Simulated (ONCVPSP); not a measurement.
**An ONCV potential for O, from input to tests**

Task: generate the file, and judge it by its errors in other configurations, its logarithmic derivatives, its ghosts and its cutoff.

Method: ONCVPSP 4.0.1.1 (patched build), PBE, scalar-relativistic.

**1. Starting point**

The settings as typed:

| Quantity | Value |
| --- | --- |
| element | oxygen (O, Z = 8) |
| type | optimised norm-conserving Vanderbilt (ONCV) |
| frozen core | [He] |
| valence charge | 6 |
| reference configuration | 2s1.5 2p4.5 |
| partial waves | 2s: rc 0.70 bohr, ncon 4, nbas 7, qcut 7.9 1/bohr, 1 projector; 2p: rc 1.85 bohr, ncon 4, nbas 8, qcut 8.8 1/bohr, 2 projectors, debl 3 Ha; d scattering state at 0.46 Ha: rc 1.95 bohr, ncon 4, nbas 8, qcut 5.6 1/bohr, 2 projectors, debl 3.3 Ha |
| local potential | polynomial inside 0.50 bohr (lpopt 1, dvloc0 1 Ha) |
| core correction | Teter function fitted to the true core (icmod 2), fcfact 0.35 |

**2. Generation**

Input file O.dat:

```
# ATOM AND REFERENCE CONFIGURATION
# atsym  z   nc   nv     iexc    psfile
  O 8.00    1    2        4      upf
#
#   n    l    f
    1    0    2.00
    2    0    1.50
    2    1    4.50
#
# PSEUDOPOTENTIAL AND OPTIMIZATION
# lmax
    2
#
#   l,   rc,      ep,       ncon, nbas, qcut
    0    0.70    0.00    4    7    7.90
    1    1.85    0.00    4    8    8.80
    2    1.95    0.46    4    8    5.60
#
# LOCAL POTENTIAL
# lloc, lpopt,  rc(5),   dvloc0
    4    1    0.50    1.00
#
# VANDERBILT-KLEINMAN-BYLANDER PROJECTORs
# l, nproj, debl
    0    1    1.30
    1    2    3.00
    2    2    3.30
#
# MODEL CORE CHARGE
# icmod, fcfact, rcfact
    2    0.35    1.05
#
# LOG DERIVATIVE ANALYSIS
# epsh1, epsh2, depsh
   -2.00    5.00    0.02
#
# OUTPUT GRID
# rlmax, drl
    6.00    0.01
#
# TEST CONFIGURATIONS
# ncnf
    4
# nvcnf
#   n    l    f
    2
    2    0    2.00
    2    1    4.00
#
    2
    2    0    2.00
    2    1    3.00
#
    2
    2    0    2.00
    2    1    2.00
#
    2
    2    0    2.00
    2    1    1.00
#
```

Launch:

```sh
$ oncvpsp.x < O.dat > O.out
```

What the program wrote to O.out (without the consistency checks and plot data):

```text
ONCVPSP  (Optimized Norm-Conservinng Vanderbilt PSeudopotential)
scalar-relativistic version 4.0.1.1, modified

#   n    l    f        energy (Ha)
    1    0    2.00    -1.8928220E+01
    2    0    1.50    -8.8914933E-01
    2    1    4.50    -3.3973831E-01

Reference configufation results
  iterations    19
  all-electron total energy (Ha)   -7.47272974D+01

Begin loop to  construct optimized pseudo wave functions
and semi-local pseudopoentials for all angular momenta

Calculating optimized projector #   1

 for l=   0

    Fraction of norm inside rc  0.186607
    Optimizing pswf for qcut=   7.89 a_B^-1,  ecut=  31.16 Ha
    Residual kinetic energy error=  5.60D-03 Ha

    Energy error per electron        Cutoff
         Ha          eV             Ha
         0.01000     0.27211       27.63
         0.00100     0.02721       69.21
         0.00010     0.00272      175.29
         0.00001     0.00027      219.29

   Wellstate for l =  1  n =  4
     eigenvalue =   2.6603
     asymptotic potential =   3.1603
     half-point radius =  3.0224

Calculating optimized projector #   1

 for l=   1

    Fraction of norm inside rc  0.827163
    Optimizing pswf for qcut=   8.80 a_B^-1,  ecut=  38.69 Ha
    Residual kinetic energy error=  1.63D-08 Ha

    Energy error per electron        Cutoff
         Ha          eV             Ha
         0.01000     0.27211       18.09
         0.00100     0.02721       23.38
         0.00010     0.00272       27.85
         0.00001     0.00027       31.42

Calculating optimized projector #   2

 for l=   1

    Fraction of norm inside rc  0.268760
    Optimizing pswf for qcut=   8.80 a_B^-1,  ecut=  38.69 Ha
    Residual kinetic energy error=  1.38D-06 Ha

    Energy error per electron        Cutoff
         Ha          eV             Ha
         0.01000     0.27211       21.56
         0.00100     0.02721       27.26
         0.00010     0.00272       32.02
         0.00001     0.00027       35.57

   Wellstate for l =  2  n =  3
     eigenvalue =   0.4600
     asymptotic potential =   0.9600
     half-point radius =  4.8967

   Wellstate for l =  2  n =  5
     eigenvalue =   3.7600
     asymptotic potential =   4.2600
     half-point radius =  3.3952

Calculating optimized projector #   1

 for l=   2

    Fraction of norm inside rc  0.073741
    Optimizing pswf for qcut=   5.60 a_B^-1,  ecut=  15.68 Ha
    Residual kinetic energy error=  3.07D-06 Ha

    Energy error per electron        Cutoff
         Ha          eV             Ha
         0.01000     0.27211        2.30
         0.00100     0.02721        6.46
         0.00010     0.00272       10.57
         0.00001     0.00027       13.93

Calculating optimized projector #   2

 for l=   2

    Fraction of norm inside rc  0.190997
    Optimizing pswf for qcut=   5.60 a_B^-1,  ecut=  15.68 Ha
    Residual kinetic energy error=  2.94D-03 Ha

    Energy error per electron        Cutoff
         Ha          eV             Ha
         0.01000     0.27211       12.96
         0.00100     0.02721       18.02
         0.00010     0.00272       66.51
         0.00001     0.00027       79.69

Construct Vanderbilt / Kleinmman-Bylander projectors

B matrix Hermiticity error, ll=   1
   1   2   -9.7139E-05

  Orthonormal projector coefficients -3.7163E+00 -1.3928E+00

B matrix Hermiticity error, ll=   2
   1   2   -2.9678E-05

  Orthonormal projector coefficients -3.7953E+01 -1.2630E+00

Model core correction analysis
  based on d2Exc/dn_idn_j

d2excae - all-electron derivatives

   -5.408507D-02   -4.600755D-02
   -4.600986D-02   -4.378326D-02

d2excps - pseudofunction derivatives with no core correction

   -5.193282D-02   -4.764081D-02
   -4.764170D-02   -4.451649D-02

rms 2nd derivative error    1.620205E-03

amplitude prefactor, scale prefactor
    7.7150    1.2587

d2excps - pseudofunction derivatives with core correction

   -5.183700D-02   -4.773151D-02
   -4.773259D-02   -4.476351D-02

rms 2nd derivative error    1.728768E-03

Pseudoatom total energy  -15.256648

Diagnostic tests using Vanderbilt-Kleinman-Bylander pseudopotentials
  1 or more projectors used as specified by nproj input data

   l    rcore       rmatch      e in        delta e   norm test  slope test

   0   0.7004018   0.7216675  -0.8891493  -0.0000103   1.0000054   0.9999805

   1   1.8570265   1.9134098  -0.3397383  -0.0000009   1.0000265   1.0000317
   1   1.8570265   1.9134098   2.6602617   0.0000220   1.0000564   1.0000564

   2   1.9597466   2.0192487   0.4600000   0.0000046   0.9999954   0.9999954
   2   1.9597466   2.0192487   3.7600000   0.0000276   0.9999513   0.9999513

 Testing for bound ghosts
   n   l    E NL Schr. Eq   E Basis Diag.   E Cutoff

   1   0       -0.889160       -0.706758    253.21

   2   1       -0.339739       -0.339100     87.76

       2                      -20.887536     88.89  WARNING - GHOST(-)

 Testing for highly-localized positive-energy ghosts
       l    <radius>/rc     E Basis Diag.   E Cutoff

Test configuration 0

   n   l     f        eae           eps        diff
   1   0  2.0000  -18.92821971
   2   0  1.5000   -0.88914933   -0.88915966   -1.03D-05
   2   1  4.5000   -0.33973831   -0.33973925   -9.41D-07

    Total energies and differences
      AE_ref= -7.47272974D+01  AE_tst= -7.47272974D+01  dif=  0.00D+00
      PS_ref= -1.52566479D+01  PS_tst= -1.52566479D+01  dif= -1.24D-14
      PSP excitation error=  1.24D-14

Test configuration 1

   n   l     f        eae           eps        diff
   1   0  2.0000  -18.91476935
   2   0  2.0000   -0.88057190   -0.87939800    1.17D-03
   2   1  4.0000   -0.33186936   -0.33067446    1.19D-03

    Total energies and differences
      AE_ref= -7.47272974D+01  AE_tst= -7.50018258D+01  dif= -2.75D-01
      PS_ref= -1.52566479D+01  PS_tst= -1.55311863D+01  dif= -2.75D-01
      PSP excitation error=  1.01D-05

Test configuration 2

   n   l     f        eae           eps        diff
   1   0  2.0000  -19.60819054
   2   0  2.0000   -1.45761465   -1.45399523    3.62D-03
   2   1  3.0000   -0.89851879   -0.88999041    8.53D-03

    Total energies and differences
      AE_ref= -7.47272974D+01  AE_tst= -7.43980121D+01  dif=  3.29D-01
      PS_ref= -1.52566479D+01  PS_tst= -1.49314244D+01  dif=  3.25D-01
      PSP excitation error=  4.06D-03

Test configuration 3

   n   l     f        eae           eps        diff
   1   0  2.0000  -20.49678569
   2   0  2.0000   -2.14418580   -2.13153655    1.26D-02
   2   1  2.0000   -1.58911092   -1.56000261    2.91D-02

    Total energies and differences
      AE_ref= -7.47272974D+01  AE_tst= -7.31637494D+01  dif=  1.56D+00
      PS_ref= -1.52566479D+01  PS_tst= -1.37144994D+01  dif=  1.54D+00
      PSP excitation error=  2.14D-02

Test configuration 4

   n   l     f        eae           eps        diff
   1   0  2.0000  -21.56493167
   2   0  2.0000   -2.92121457   -2.88765791    3.36D-02
   2   1  1.0000   -2.38713604   -2.31597459    7.12D-02

    Total energies and differences
      AE_ref= -7.47272974D+01  AE_tst= -7.11841145D+01  dif=  3.54D+00
      PS_ref= -1.52566479D+01  PS_tst= -1.17827904D+01  dif=  3.47D+00
      PSP excitation error=  6.93D-02
```

It took 2.1 s on 1 thread of Intel Xeon Platinum 8559C, shared host.

Partial waves on a coarse radial grid (AE all-electron, PS pseudo):

```csv
r (bohr),2s AE,2s PS
0.098,-0.4207,0.0857
0.195,-0.2597,0.1893
0.292,0.0540,0.3147
0.390,0.3632,0.4655
0.488,0.6105,0.6337
0.585,0.7842,0.7861
0.682,0.8930,0.8930
0.780,0.9488,0.9488
0.878,0.9633,0.9633
0.975,0.9483,0.9483
1.072,0.9133,0.9133
1.170,0.8648,0.8648
1.268,0.8086,0.8086
1.365,0.7494,0.7494
1.463,0.6886,0.6886
1.560,0.6294,0.6294
1.658,0.5719,0.5719
1.755,0.5180,0.5180
1.852,0.4675,0.4675
1.950,0.4204,0.4204
2.047,0.3774,0.3774
2.145,0.3378,0.3378
2.242,0.3022,0.3022
2.340,0.2696,0.2696
2.438,0.2402,0.2402
2.535,0.2140,0.2140
```

Densities times 4π (e/bohr³); a dash where the program caps the true core:

```csv
r (bohr),pseudo valence,true core,model core
0.098,1.739,–,57.73
0.292,5.85,41.2,21.55
0.488,9.582,2.33,2.292
0.682,9.483,0.1465,0.01922
0.878,6.675,0.009445,0.001017
1.072,3.974,0.0006497,5.359e-05
1.268,2.225,4.497e-05,4.095e-07
1.463,1.263,3.254e-06,8.603e-07
1.658,0.737,2.477e-07,0
1.852,0.4385,0,0
2.047,0.2633,0,0
2.242,0.16,0,0
2.438,0.09815,0,0
```

**3. The configuration tests of the same run**

Energies count from the reference configuration 2s1.5 2p4.5; the error is all-electron less pseudo.

| valence configuration | charge | ΔE all-electron (eV) | error AE − PS (meV) |
| --- | --- | --- | --- |
| 2s2 2p4 | 0 | -7.470 | +0.3 |
| 2s2 2p3 | +1 | 8.960 | +110 |
| 2s2 2p2 | +2 | 42.546 | +582 |
| 2s2 2p1 | +3 | 96.414 | +1886 |

**4. Logarithmic derivatives**

Taken from the files of the generation run. The phase is arctan(r·R′/R) of the radial function R, unwrapped, with energies in Ha. A pole is an energy at which the radial function vanishes at the test radius. The pseudo phase is shifted by a multiple of π to meet the all-electron one at the reference energy. Levels narrower than the energy grid can be missing from the poles. The last column is the largest difference on the grid between −0.5 and +0.5 Ha.

```tsv
channel	radius (bohr)	reference (Ha)	poles AE	poles PS	window around the reference with phases within 0.05 rad (Ha)	largest difference near zero (rad)
s	0.71	-0.89	none	none	the whole range	0.003
p	1.88	-0.34	0.01, 4.38	0.01, 4.37	the whole range	0.001
d	1.98	0.46	2.74	2.75	below 4.6	0.000
```

Phases (rad) along the scan:

```csv
E (Ha),s AE,s PS,p AE,p PS
-1.98,-0.132,-0.135,1.177,1.177
-1.62,-0.237,-0.239,1.100,1.100
-1.26,-0.340,-0.341,0.958,0.957
-0.90,-0.440,-0.440,0.588,0.587
-0.54,-0.534,-0.534,-0.594,-0.594
-0.18,-0.621,-0.623,-1.402,-1.403
0.18,-0.702,-0.705,-1.683,-1.684
0.54,-0.776,-0.780,-1.882,-1.883
0.90,-0.843,-0.849,-2.138,-2.139
1.26,-0.903,-0.912,-2.642,-2.645
1.62,-0.958,-0.969,-3.509,-3.512
1.98,-1.008,-1.021,-4.082,-4.082
2.34,-1.052,-1.068,-4.335,-4.335
2.70,-1.093,-1.112,-4.467,-4.467
3.06,-1.130,-1.151,-4.549,-4.549
3.42,-1.163,-1.188,-4.607,-4.607
3.78,-1.194,-1.221,-4.652,-4.652
4.14,-1.222,-1.252,-4.690,-4.690
4.50,-1.248,-1.281,-4.724,-4.725
4.86,-1.272,-1.308,-4.758,-4.760
```

**5. Plane-wave cutoff and ghosts**

From the same output: the cutoffs (Ha) at which the residual kinetic energy of the hardest occupied pseudo-wave falls to 1 and 0.1 mHa per electron are 69 Ha and 175 Ha.

The program's own ghost test: GHOST(-) flagged for d at -568.4 eV; no localised positive-energy state flagged.

Cutoff (Ha) at which the first wave of each channel reaches a given error (Ha per electron):

```csv
error,s,p,d
1.0e-02,27.6,18.1,2.3
3.2e-03,34.8,20.9,4.4
1.0e-03,69.2,23.4,6.5
3.2e-04,101.1,25.7,8.6
1.0e-04,175.3,27.8,10.6
3.2e-05,200.9,29.7,12.4
1.0e-05,219.3,31.4,13.9
```

**6. Outcome**

| quantity | value |
| --- | --- |
| cutoffs for 1 and 0.1 mHa per electron, occupied waves | 69 Ha and 175 Ha |
| bound ghosts | d at -568.38 eV |
| GHOST(+) flags | none at low energy |
| largest test error (AE − PS) | +1886 meV, for 2s2 2p1 |
| largest phase difference near zero energy, channels read | 0.003 rad |
| rms error of d²Exc/dn², without and with the model core | 1.62 and 1.73 mHa |

What this shows: A bound ghost (d) makes it unfit for use: electrons can fall into a state that the atom doesn't have. The worst unpolarised test, 2s2 2p1, is off by 1886 meV on 96.4 eV; by total energies transferability rates as poor. That test lies far up in energy; among those under 40 eV, nearer to bonding, the largest error is 110 meV. By its cutoff, 69 Ha for the looser tolerance, it is very hard. The tighter tolerance needs 175 Ha, and converged work needs a cutoff nearer that. At the looser tolerance the 2s wave is the slowest; 2p needs 23 Ha. Near zero energy the phases of the channels with partial waves agree within 0.003 rad. All of this concerns the isolated atom, not yet a solid.
